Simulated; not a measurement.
# Si2H8O2: search for a transition state

Wanted: the transition state of a four-centre ligand exchange (form Si1–O7, O2–H6 and break Si1–O2, H6–O7). The guess is relaxed with those distances held, a saddle search follows, and vibrations and two downhill relaxations check it.

The runs use an electronic-structure code, Gaussian basis; PBE0-D4, def2-SVP first, then def2-TZVP.

152 further runs of the same task are left out: 152 set aside as unsound or not needed.

## Step 1: Starting geometry

The guess: 12 atoms, charge 0, spin multiplicity 1.

Atoms are counted from 1 here; the program's logs count them from 0.

Bond lengths: Si1–O2 1.833 Å, Si1–H3 1.457 Å, Si1–H4 1.494 Å, Si1–H5 1.450 Å, Si1–O7 1.995 Å, O2–H6 1.109 Å, O2–H9 0.959 Å, O7–Si8 1.602 Å, Si8–H10 1.464 Å, Si8–H11 1.468 Å, Si8–H12 1.470 Å. Angles: O2–Si1–H3 111.8°, O2–Si1–H4 92.7°, O2–Si1–H5 106.3°, O2–Si1–O7 72.0°, H3–Si1–H4 100.0°, H3–Si1–H5 135.0°, H3–Si1–O7 84.4°, H4–Si1–H5 101.2°, H4–Si1–O7 164.6°, H5–Si1–O7 85.6°, Si1–O2–H6 81.5°, Si1–O2–H9 116.3°, H6–O2–H9 115.6°, Si1–O7–Si8 159.4°, O7–Si8–H10 110.6°, O7–Si8–H11 107.4°, O7–Si8–H12 107.2°, H10–Si8–H11 111.1° and more.

Geometry (Å):

| atom | x (Å) | y (Å) | z (Å) |
| --- | --- | --- | --- |
| Si1 | -1.4160 | 0.6391 | 0.1197 |
| O2 | -1.4291 | -1.0801 | -0.5154 |
| H3 | -0.9441 | 1.5838 | -0.8847 |
| H4 | -2.8916 | 0.7909 | -0.0548 |
| H5 | -1.3123 | 0.5403 | 1.5630 |
| H6 | -0.3354 | -0.9678 | -0.3684 |
| O7 | 0.4651 | -0.0247 | 0.0946 |
| Si8 | 2.0500 | -0.0507 | 0.3279 |
| H9 | -1.7150 | -1.1956 | -1.4230 |
| H10 | 2.4872 | 1.1566 | 1.0304 |
| H11 | 2.3593 | -1.2557 | 1.1073 |
| H12 | 2.6820 | -0.1362 | -0.9968 |

Distances that are to change: Si1–O7 1.99 Å, O2–H6 1.11 Å, Si1–O2 1.83 Å, H6–O7 1.32 Å.

## Step 2: Relaxing the guess with the reacting distances held

hold/in.yaml

```yaml
crystal:
  periodic: [false, false, false]
  atoms:
    - {symbol: Si, position_ang: [-1.416000, 0.639100, 0.119700]}
    - {symbol: O, position_ang: [-1.429100, -1.080100, -0.515400]}
    - {symbol: H, position_ang: [-0.944100, 1.583800, -0.884700]}
    - {symbol: H, position_ang: [-2.891600, 0.790900, -0.054800]}
    - {symbol: H, position_ang: [-1.312300, 0.540300, 1.563000]}
    - {symbol: H, position_ang: [-0.335400, -0.967800, -0.368400]}
    - {symbol: O, position_ang: [0.465100, -0.024700, 0.094600]}
    - {symbol: Si, position_ang: [2.050000, -0.050700, 0.327900]}
    - {symbol: H, position_ang: [-1.715000, -1.195600, -1.423000]}
    - {symbol: H, position_ang: [2.487200, 1.156600, 1.030400]}
    - {symbol: H, position_ang: [2.359300, -1.255700, 1.107300]}
    - {symbol: H, position_ang: [2.682000, -0.136200, -0.996800]}
basis:
  gaussian: {orbitals: def2-SVP}
hamiltonian: {xc: pbe0, dispersion: d4}
relax: {f_tol: 0.04, max_steps: 150, escape_saddle: false, constraints: [{distance: [0, 6]}, {distance: [1, 5]}, {distance: [0, 1]}, {distance: [5, 6]}]}
```

On the command line:

```
$ dft run in.yaml --threads 4 --pin off --events-out ev --progress --plain --max-ram 9574MiB
```

The runs that follow: Force constants to start from; Saddle search in the small basis; Saddle search in triple zeta; Checking the order of the point; Relaxing after a step of 0.30 Å one way along the mode; Relaxing after a step of 0.30 Å the other way along the mode.

**Question.** What will these runs give? Wanted: imaginary mode; barrier from the start side; barrier from the end side; energy of the step; pairs that change; zero-point energy at the saddle.

The runs gave:

```
                       quantity                                                     value
                 imaginary mode                                                 714i cm⁻¹
    barrier from the start side                                              112.0 kJ/mol
      barrier from the end side                                              117.5 kJ/mol
             energy of the step                                               -5.4 kJ/mol
              pairs that change  Si1–O7 formed, O2–H6 formed, Si1–O2 broken, H6–O7 broken
zero-point energy at the saddle                                                  2.090 eV
```

What this shows: The point has a single imaginary mode (714i cm⁻¹), as a transition state must. It joins the planned start and end. At PBE0-D4/def2-TZVP the electronic barrier is 112.0 kJ/mol, about 45 kT at 298 K, and the step runs 5.4 kJ/mol downhill. A step off the saddle overshot and began above it in energy, so the link to its end is likely but not proven. The ends are the nearest minima, not always the lowest complexes.

Timing: 160 of the runs behind this (inputs of 3 to 12 atoms) took 0.1 s to 1.9 min of wall time each (median 1.6 s), on 4 threads of Arm Neoverse V2. Among them: PBE0-D4/def2-SVP (5 runs, 12 atoms), 0.7 to 51 s each; PBE0-D4/def2-TZVP relaxation (4 runs, 3 to 9 atoms), 0.45 to 22 s each; PBE0-D4/def2-TZVP vibrational analysis (7 runs, 3 to 12 atoms), 0.55 s to 1.8 min each; PBE0-D4/def2-TZVP (2 runs, 12 atoms), 71 s to 1.9 min each. Each time covers all that its run computed. The hosts were shared, so the times are rough. The program was a development build.
